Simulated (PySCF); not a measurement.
# RuN4H12 (+3): ligand-field states, part 2 of 3

PySCF 2.14.0. Atoms count from 0.

## 5. Ligand-field states: state-averaged CASSCF (angle to the S4 axis at 60°)

Job settings and geometry (Å):

```
{"job": {"kind": "lf", "basis": {"metal": "x2c-TZVPall", "ligand": "x2c-SVPall"}, "nevpt": true, "reuse": true}, "charge": 3, "metal": "Ru", "open_shell": "d5"}
Ru     0.000000     0.000000     0.000000
N      1.218621     1.218621     0.995000
H      1.124479     1.124479     2.006274
H      2.201313     1.047166     0.782116
H      1.047166     2.201313     0.782116
N     -1.218621    -1.218621     0.995000
H     -1.124479    -1.124479     2.006274
H     -2.201313    -1.047166     0.782116
H     -1.047166    -2.201313     0.782116
N     -1.218621     1.218621    -0.995000
H     -1.124479     1.124479    -2.006274
H     -2.201313     1.047166    -0.782116
H     -1.047166     2.201313    -0.782116
N      1.218621    -1.218621    -0.995000
H      1.124479    -1.124479    -2.006274
H      2.201313    -1.047166    -0.782116
H      1.047166    -2.201313    -0.782116
```

Level: state-averaged CASSCF of the metal d shell, SC-NEVPT2 on the averaged canonical orbitals, state-interaction spin-orbit coupling.

Log:

```text
basis functions 179, electrons 81, active (5e, 5o)
start from the orbitals of the previous structure
stage 1: DIIS on the effective Fock matrix, level shift 0.30
cycle   1  E = -4745.2614508757  dE = -4.745e+03  max|g| = 3.255e+00
cycle   2  E = -4751.0036125011  dE = -5.742e+00  max|g| = 5.473e-01
cycle   3  E = -4751.4543613768  dE = -4.507e-01  max|g| = 1.794e-01
cycle   4  E = -4751.5068071051  dE = -5.245e-02  max|g| = 7.128e-02
cycle   5  E = -4751.5209945936  dE = -1.419e-02  max|g| = 3.332e-02
cycle   6  E = -4751.5232768742  dE = -2.282e-03  max|g| = 1.492e-02
cycle   7  E = -4751.5237401071  dE = -4.632e-04  max|g| = 6.231e-03
cycle   8  E = -4751.5238372607  dE = -9.715e-05  max|g| = 2.737e-03
cycle   9  E = -4751.5238576250  dE = -2.036e-05  max|g| = 1.198e-03
cycle  10  E = -4751.5238610067  dE = -3.382e-06  max|g| = 5.132e-04
cycle  11  E = -4751.5238616303  dE = -6.236e-07  max|g| = 2.275e-04
cycle  12  E = -4751.5238617596  dE = -1.293e-07  max|g| = 9.619e-05
cycle  13  E = -4751.5238617805  dE = -2.086e-08  max|g| = 5.325e-05
cycle  14  E = -4751.5238617857  dE = -5.269e-09  max|g| = 2.881e-05
cycle  15  E = -4751.5238617869  dE = -1.217e-09  max|g| = 1.587e-05
cycle  16  E = -4751.5238617873  dE = -3.429e-10  max|g| = 8.827e-06
converged average energy = -4751.5238617873

 mult deg   label        CASSCF/cm-1   NEVPT2/cm-1
   2   2   2E                  0.0           0.0
   4   1   4A2              -563.8        5603.9
   4   1   4B2              2842.6        8210.4
   2   1   2B2              6711.0        8536.1
   6   1   6A1             -3261.5       10702.3
   2   1   2B1              7809.3       12930.7
   2   1   2A2              9270.3       14535.6
   4   2   4E               7251.1       14588.5
   2   1   2A1             10705.9       15276.4
   2   1   2B2             12121.8       16167.0
   4   2   4E              10246.4       18422.6
   2   1   2A2             17299.5       20471.1
   4   2   4E              13327.5       20642.9
   2   1   2B2             19088.8       22143.4
   2   1   2A1             19121.9       22638.6
   2   2   2E              16918.7       23222.1
   2   1   2B1             18691.4       24023.0
   2   2   2E              18761.1       24839.2
   4   1   4B2             17178.2       27264.4
   4   1   4A1             16948.7       28287.6
   2   2   2E              21444.0       28469.5
   4   1   4A1             18426.4       28833.2
   4   1   4B1             19130.4       29462.7
   2   2   2E              23294.5       29672.4
   2   2   2E              26239.9       31167.7
   4   1   4A1             23177.0       32481.5
   4   1   4B1             24419.5       33715.8
   2   1   2B1             27850.6       33887.6
   2   2   2E              29753.7       34759.0
   2   2   2E              28598.8       35078.2
   4   1   4A2             27633.9       35637.3
   2   1   2B2             27115.7       36045.9
   2   1   2A1             26965.0       36959.9
   2   1   2A1             28747.6       36979.9
   2   1   2B1             32325.2       39000.6
   2   1   2B2             31309.4       39486.8
   4   2   4E              30688.3       40500.7
   2   1   2A1             34862.0       41611.7
   2   1   2A2             33858.3       42005.3
   2   1   2A2             34757.2       42555.5
   4   1   4B1             34583.5       43034.4
   2   1   2B1             37519.8       44232.1
   2   1   2B1             35090.8       44714.2
   2   1   2A2             39782.7       45957.7
   2   1   2A1             42419.6       46508.0
   2   1   2A1             40492.8       46548.5
   2   2   2E              38884.7       47287.0
   4   2   4E              37324.2       48287.7
   2   1   2B1             43737.8       49315.3
   2   1   2B2             44153.8       50418.6
   2   2   2E              42299.4       50737.8
   4   2   4E              40794.7       51662.3
   2   2   2E              44981.0       53899.8
   2   2   2E              49187.6       54303.2
   2   2   2E              44650.6       54412.9
   2   1   2A1             47629.9       55835.2
   4   1   4A2             44002.8       56226.5
   2   1   2A1             52727.9       56254.1
   2   1   2B1             50339.0       56634.6
   2   2   2E              53145.5       59747.2

spin-orbit levels / cm-1
      0.00  x2  2E 0.97
    518.48  x2  2E 0.95 4A2 0.04
   6007.27  x2  4A2 0.95 6A1 0.04
   6184.91  x2  4A2 0.93 2E 0.04
   8689.04  x2  4B2 0.98
   8745.54  x2  4B2 0.99
   8769.64  x2  2B2 0.93 4E 0.04
  10917.23  x2  6A1 0.91 4E 0.06
  11162.34  x2  6A1 0.92 4E 0.05
  11290.15  x2  6A1 0.92 4E 0.04 4A2 0.04
  13333.23  x2  2B1 0.94
  14796.85  x2  4E 0.63 2A1 0.23 2A2 0.11
  15005.85  x2  2A2 0.82 4E 0.17
  15187.15  x2  4E 0.87 2A1 0.05 2A2 0.05
  15502.88  x2  4E 0.90 6A1 0.05
  15749.44  x2  4E 0.80 2B2 0.08 6A1 0.06
  16017.04  x2  2A1 0.66 4E 0.27 4E 0.04
  16679.66  x2  2B2 0.86 4E 0.09
  18571.07  x2  4E 0.86 2A2 0.12
  18986.85  x2  4E 0.96
  19050.14  x2  4E 0.98
  19204.45  x2  4E 0.96
  20647.16  x2  4E 0.48 2A2 0.41 4E 0.10
  20895.02  x2  4E 0.86 2B2 0.12
  21145.18  x2  4E 0.97
  21241.25  x2  4E 0.96
  21806.92  x2  4E 0.48 2A2 0.42 2A1 0.04
  22827.53  x2  2B2 0.84 4E 0.12
  23234.81  x2  2A1 0.91 4E 0.03 2A2 0.03
  23550.72  x2  2E 0.95
```

Run time: 14 s. Hardware: 1 thread of Intel Xeon Platinum 8488C, shared host; peak memory 0.46 GiB.

Warnings kept with the result: strongly covalent, metal-shell active space is small for this complex.

In short:

```tsv
quantity	value
spin-orbit constant ζ	857 cm⁻¹
```

Powder susceptibility:

```tsv
T (K)	χT (cm³ K/mol)	μ(eff)
2	0.026	0.46
20	0.042	0.58
100	0.115	0.96
300	0.284	1.51
```

## 6. Ligand-field states: state-averaged CASSCF (angle to the S4 axis at 65°)

Job settings and geometry (Å):

```
{"job": {"kind": "lf", "basis": {"metal": "x2c-TZVPall", "ligand": "x2c-SVPall"}, "nevpt": true, "reuse": true}, "charge": 3, "metal": "Ru", "open_shell": "d5"}
Ru     0.000000     0.000000     0.000000
N      1.275304     1.275304     0.841010
H      1.243844     1.243844     1.860040
H      2.243333     1.089186     0.578941
H      1.089186     2.243333     0.578941
N     -1.275304    -1.275304     0.841010
H     -1.243844    -1.243844     1.860040
H     -2.243333    -1.089186     0.578941
H     -1.089186    -2.243333     0.578941
N     -1.275304     1.275304    -0.841010
H     -1.243844     1.243844    -1.860040
H     -2.243333     1.089186    -0.578941
H     -1.089186     2.243333    -0.578941
N      1.275304    -1.275304    -0.841010
H      1.243844    -1.243844    -1.860040
H      2.243333    -1.089186    -0.578941
H      1.089186    -2.243333    -0.578941
```

Method: state-averaged CASSCF of the metal d shell, SC-NEVPT2 on the averaged canonical orbitals, state-interaction spin-orbit coupling.

Log:

```text
basis functions 179, electrons 81, active (5e, 5o)
start from the orbitals of the previous structure
stage 1: DIIS on the effective Fock matrix, level shift 0.30
cycle   1  E = -4749.4119181755  dE = -4.749e+03  max|g| = 2.423e+00
cycle   2  E = -4751.3536685719  dE = -1.942e+00  max|g| = 3.051e-01
cycle   3  E = -4751.4946775325  dE = -1.410e-01  max|g| = 7.684e-02
cycle   4  E = -4751.5106698214  dE = -1.599e-02  max|g| = 3.437e-02
cycle   5  E = -4751.5137825511  dE = -3.113e-03  max|g| = 1.751e-02
cycle   6  E = -4751.5143121557  dE = -5.296e-04  max|g| = 7.533e-03
cycle   7  E = -4751.5144163873  dE = -1.042e-04  max|g| = 3.017e-03
cycle   8  E = -4751.5144360762  dE = -1.969e-05  max|g| = 1.317e-03
cycle   9  E = -4751.5144400122  dE = -3.936e-06  max|g| = 5.584e-04
cycle  10  E = -4751.5144407156  dE = -7.034e-07  max|g| = 2.491e-04
cycle  11  E = -4751.5144408352  dE = -1.196e-07  max|g| = 1.100e-04
cycle  12  E = -4751.5144408543  dE = -1.908e-08  max|g| = 4.828e-05
cycle  13  E = -4751.5144408586  dE = -4.291e-09  max|g| = 1.916e-05
cycle  14  E = -4751.5144408592  dE = -6.839e-10  max|g| = 9.109e-06
converged average energy = -4751.5144408592

 mult deg   label        CASSCF/cm-1   NEVPT2/cm-1
   2   2   2E                  0.0           0.0
   4   1   4A2             -3900.9        1578.5
   4   1   4B2              -563.8        4081.2
   2   1   2B1              5227.4        9571.4
   2   1   2A2              6342.8       10839.3
   2   1   2A1              8132.9       11980.7
   6   1   6A1             -1183.2       12483.0
   2   1   2B2              9051.1       12661.4
   4   2   4E               5170.1       13524.1
   2   1   2B2             11481.7       14640.5
   2   1   2A2             14549.2       17037.0
   2   1   2A1             16942.0       19687.0
   4   2   4E              13286.1       20678.5
   2   1   2B2             19601.8       21403.0
   2   1   2B1             18075.7       22521.1
   2   2   2E              15673.2       23271.7
   4   2   4E              17074.3       23697.3
   2   2   2E              18235.7       24885.4
   2   2   2E              20634.7       27315.6
   2   2   2E              22977.7       28831.0
   4   1   4B2             19881.5       29743.4
   4   1   4A1             19028.4       29747.7
   4   1   4A1             20351.0       30721.9
   2   2   2E              26291.2       31371.3
   4   1   4B1             21447.8       31562.5
   4   1   4A1             24725.2       33785.3
   2   2   2E              31034.4       35784.9
   4   1   4B1             27037.4       36033.4
   2   2   2E              32694.3       36268.4
   2   1   2B1             27652.1       36338.2
   2   1   2B2             29228.6       38141.3
   4   1   4A2             30630.6       38319.2
   2   1   2A1             30150.1       38708.9
   2   1   2A1             29257.0       38960.9
   2   1   2B1             33750.9       40894.8
   2   1   2B2             33419.3       41273.8
   2   1   2A1             36026.8       43099.2
   2   1   2A2             36056.7       44100.6
   2   2   2E              40332.1       44261.1
   2   1   2B1             37436.3       44397.9
   4   1   4B1             36586.0       44744.4
   2   1   2A2             37715.4       45064.6
   2   1   2B1             39193.0       45701.8
   4   2   4E              34120.6       46099.7
   2   1   2A1             42347.5       48206.9
   2   1   2A2             42467.8       48275.1
   4   2   4E              39859.9       50194.7
   2   1   2A1             44603.9       50333.2
   2   1   2B1             46755.4       51490.1
   4   2   4E              43170.8       51825.9
   2   1   2B2             47690.6       53330.0
   2   2   2E              44154.7       55001.3
   2   1   2A1             50325.5       55585.2
   2   2   2E              46593.6       55815.0
   2   1   2B1             53414.1       57367.9
   2   2   2E              49591.8       58109.9
   2   1   2A1             57276.1       59988.2
   2   2   2E              52498.6       60090.1
   2   1   2A2             56375.4       61155.0
   2   2   2E              54096.7       61995.5

spin-orbit levels / cm-1
      0.00  x2  2E 0.89 4A2 0.08
    318.24  x2  2E 0.75 4A2 0.24
   2368.53  x2  4A2 0.91 2E 0.08
   2769.18  x2  4A2 0.75 2E 0.23
   4746.85  x2  4B2 0.98
   4831.54  x2  4B2 0.97
  10149.98  x2  2B1 0.94 4E 0.04
  11474.91  x2  2A2 0.95 2A1 0.03
  12208.63  x2  2A1 0.70 4E 0.24 2A2 0.04
  12812.65  x2  6A1 0.80 4E 0.14
  13038.91  x2  6A1 0.88 4E 0.09
  13188.35  x2  6A1 0.91 4E 0.04 2A1 0.03
  13285.69  x2  2B2 0.94 6A1 0.04
  13982.43  x2  4E 0.89 2A2 0.05 2A1 0.04
  14219.95  x2  4E 0.54 2B2 0.27 6A1 0.16
  14708.10  x2  4E 0.76 2A1 0.19 6A1 0.04
  14738.38  x2  4E 0.84 6A1 0.09 2B2 0.03
  15756.79  x2  2B2 0.64 4E 0.32
  17856.41  x2  2A2 0.90 4E 0.06
  20388.39  x2  2A1 0.97
  21024.41  x2  4E 0.51 2B2 0.42
  21297.72  x2  4E 0.97
  21410.40  x2  4E 0.98
  21580.43  x2  4E 0.96
  22503.08  x2  2B2 0.46 4E 0.45 4E 0.06
  23226.98  x2  2B1 0.92 4E 0.03
  24047.52  x2  2E 0.91 4E 0.05
  24173.02  x2  2E 0.95 4E 0.04
  24340.12  x2  4E 0.95
  24392.01  x2  4E 0.93 2E 0.04
```

Wall time 14 s (1 thread of Intel Xeon Platinum 8488C, shared host); peak memory 0.46 GiB.

Warnings kept with the result: strongly covalent, metal-shell active space is small for this complex.

From this job:

```tsv
quantity	value
spin-orbit constant ζ	867 cm⁻¹
```

Powder susceptibility:

```tsv
T (K)	χT (cm³ K/mol)	μ(eff)
2	0.043	0.59
20	0.074	0.77
100	0.211	1.30
300	0.466	1.93
```

## 7. Ligand-field states: state-averaged CASSCF (angle to the S4 axis at 72°)

Job settings and geometry (Å):

```
{"job": {"kind": "lf", "basis": {"metal": "x2c-TZVPall", "ligand": "x2c-SVPall"}, "nevpt": true, "reuse": true}, "charge": 3, "metal": "Ru", "open_shell": "d5"}
Ru     0.000000     0.000000     0.000000
N      1.338272     1.338272     0.614944
H      1.394861     1.394861     1.631799
H      2.280803     1.126656     0.287447
H      1.126656     2.280803     0.287447
N     -1.338272    -1.338272     0.614944
H     -1.394861    -1.394861     1.631799
H     -2.280803    -1.126656     0.287447
H     -1.126656    -2.280803     0.287447
N     -1.338272     1.338272    -0.614944
H     -1.394861     1.394861    -1.631799
H     -2.280803     1.126656    -0.287447
H     -1.126656     2.280803    -0.287447
N      1.338272    -1.338272    -0.614944
H      1.394861    -1.394861    -1.631799
H      2.280803    -1.126656    -0.287447
H      1.126656    -2.280803    -0.287447
```

Level: state-averaged CASSCF of the metal d shell, SC-NEVPT2 on the averaged canonical orbitals, state-interaction spin-orbit coupling.

Log:

```text
basis functions 179, electrons 81, active (5e, 5o)
start from the orbitals of the previous structure
stage 1: DIIS on the effective Fock matrix, level shift 0.30
cycle   1  E = -4747.5970647313  dE = -4.748e+03  max|g| = 5.166e+00
cycle   2  E = -4751.1964869747  dE = -3.599e+00  max|g| = 3.928e-01
cycle   3  E = -4751.4554346305  dE = -2.589e-01  max|g| = 1.207e-01
cycle   4  E = -4751.4835056987  dE = -2.807e-02  max|g| = 5.867e-02
cycle   5  E = -4751.4909319708  dE = -7.426e-03  max|g| = 2.592e-02
cycle   6  E = -4751.4921442876  dE = -1.212e-03  max|g| = 1.133e-02
cycle   7  E = -4751.4923881361  dE = -2.438e-04  max|g| = 5.209e-03
cycle   8  E = -4751.4924355183  dE = -4.738e-05  max|g| = 2.543e-03
cycle   9  E = -4751.4924467747  dE = -1.126e-05  max|g| = 1.147e-03
cycle  10  E = -4751.4924488316  dE = -2.057e-06  max|g| = 5.113e-04
cycle  11  E = -4751.4924492898  dE = -4.581e-07  max|g| = 2.342e-04
cycle  12  E = -4751.4924493749  dE = -8.512e-08  max|g| = 1.037e-04
cycle  13  E = -4751.4924493984  dE = -2.349e-08  max|g| = 6.313e-05
cycle  14  E = -4751.4924494057  dE = -7.295e-09  max|g| = 3.688e-05
cycle  15  E = -4751.4924494079  dE = -2.220e-09  max|g| = 2.428e-05
cycle  16  E = -4751.4924494087  dE = -8.095e-10  max|g| = 1.673e-05
cycle  17  E = -4751.4924494091  dE = -4.193e-10  max|g| = 1.075e-05
cycle  18  E = -4751.4924494093  dE = -1.428e-10  max|g| = 6.834e-06
converged average energy = -4751.4924494093

 mult deg   label        CASSCF/cm-1   NEVPT2/cm-1
   4   1   4A2                 0.0           0.0
   4   1   4B2              3421.3        2678.2
   2   2   2E               8681.0        4814.9
   4   2   4E               5441.4        7512.6
   2   1   2B1             10452.5        9242.4
   2   1   2A2             10962.0        9893.1
   2   1   2B2             13397.5       11652.8
   2   1   2A1             13317.4       11806.0
   2   1   2A2             19307.0       16507.3
   2   1   2B2             18753.0       16542.3
   2   2   2E              15959.0       17169.4
   6   1   6A1             10593.4       19125.7
   2   1   2A1             21159.0       19259.9
   2   2   2E              18905.3       19464.0
   2   1   2B1             18845.7       21029.4
   2   2   2E              22269.7       22300.5
   2   1   2B1             29266.1       27548.1
   4   2   4E              29807.8       33192.1
   2   1   2A1             33168.7       33816.6
   4   1   4A1             30490.2       35694.3
   4   2   4E              32849.7       36094.5
   2   2   2E              37135.8       36122.0
   2   1   2B2             38082.2       37282.4
   4   1   4B2             32952.2       37780.7
   4   1   4A1             32520.0       38017.1
   4   1   4B1             33436.8       38637.8
   4   1   4A1             35936.6       40084.7
   2   2   2E              39049.7       41167.4
   4   1   4B1             39594.0       43479.8
   2   2   2E              43389.3       43831.3
   2   1   2B2             41554.9       45613.5
   2   1   2A1             41626.6       46061.1
   4   1   4A2             43955.4       46662.4
   2   1   2B1             45106.1       47676.9
   2   2   2E              47742.6       47779.1
   4   2   4E              41956.0       48192.7
   2   1   2B2             45807.4       48415.1
   2   1   2A1             46009.1       48558.4
   2   2   2E              50050.8       50118.3
   4   1   4B1             48223.2       51239.2
   2   1   2A2             48246.7       51440.4
   2   1   2B1             50515.0       52248.0
   4   2   4E              48200.5       52405.5
   2   1   2A1             51981.3       52801.8
   2   1   2A2             50892.4       53057.2
   2   1   2B1             53408.5       54265.1
   2   1   2A2             55403.0       56100.7
   2   2   2E              51710.7       56626.4
   2   1   2A1             56358.5       57111.3
   2   2   2E              54845.7       58027.7
   2   1   2B2             61477.0       61862.4
   2   1   2B1             62076.5       62248.6
   2   1   2B2             56383.7       62619.2
   2   2   2E              60883.9       62655.1
   2   1   2A1             63998.1       63904.3
   2   2   2E              63679.1       65340.7
   2   1   2A2             69867.1       68387.5
   4   2   4E              67792.7       72134.5
   2   1   2B1             73841.0       74972.9
   4   1   4A2             70194.9       77712.4

spin-orbit levels / cm-1
      0.00  x2  4A2 0.96 2E 0.03
     87.34  x2  4A2 0.96
   2660.82  x2  4B2 0.89 2E 0.08
   2754.87  x2  4B2 0.95 4E 0.03
   4866.67  x2  2E 0.88 4B2 0.08
   5465.86  x2  2E 0.91 2B1 0.04
   7276.43  x2  4E 0.95
   7702.48  x2  4E 0.78 2B1 0.17
   7750.78  x2  4E 0.96
   7970.62  x2  4E 0.98
  10033.24  x2  2B1 0.79 4E 0.17
  10105.11  x2  2A2 0.98
  11823.34  x2  2B2 0.96
  12398.79  x2  2A1 0.94 4E 0.04
  16623.26  x2  2B2 0.89 2E 0.08
  16705.26  x2  2A2 0.85 2E 0.09 2E 0.04
  17616.46  x2  2E 0.95
  17719.39  x2  2E 0.88 2A2 0.09
  19353.08  x2  6A1 0.99
  19423.42  x2  6A1 0.99
  19458.54  x2  6A1 0.99
  19588.12  x2  2A1 0.91 2E 0.05
  19840.85  x2  2E 0.78 2B1 0.11 2B2 0.09
  19904.28  x2  2E 0.90 2A1 0.06 2A2 0.03
  21594.98  x2  2B1 0.81 2E 0.12 2E 0.06
  22533.79  x2  2E 0.93 2B1 0.06
  22885.17  x2  2E 0.98
  28071.78  x2  2B1 0.97
  33219.80  x2  4E 0.99
  33393.69  x2  4E 0.98
```

It took 16 s on 1 thread of Intel Xeon Platinum 8488C, shared host; peak memory 0.46 GiB.

Warnings kept with the result: strongly covalent, metal-shell active space is small for this complex.

From this job:

```tsv
quantity	value
spin-orbit constant ζ	896 cm⁻¹
```

Powder susceptibility:

```tsv
T (K)	χT (cm³ K/mol)	μ(eff)
2	1.104	2.97
20	1.333	3.27
100	1.812	3.81
300	1.920	3.92
```

(Continued in part 3 of 3.)
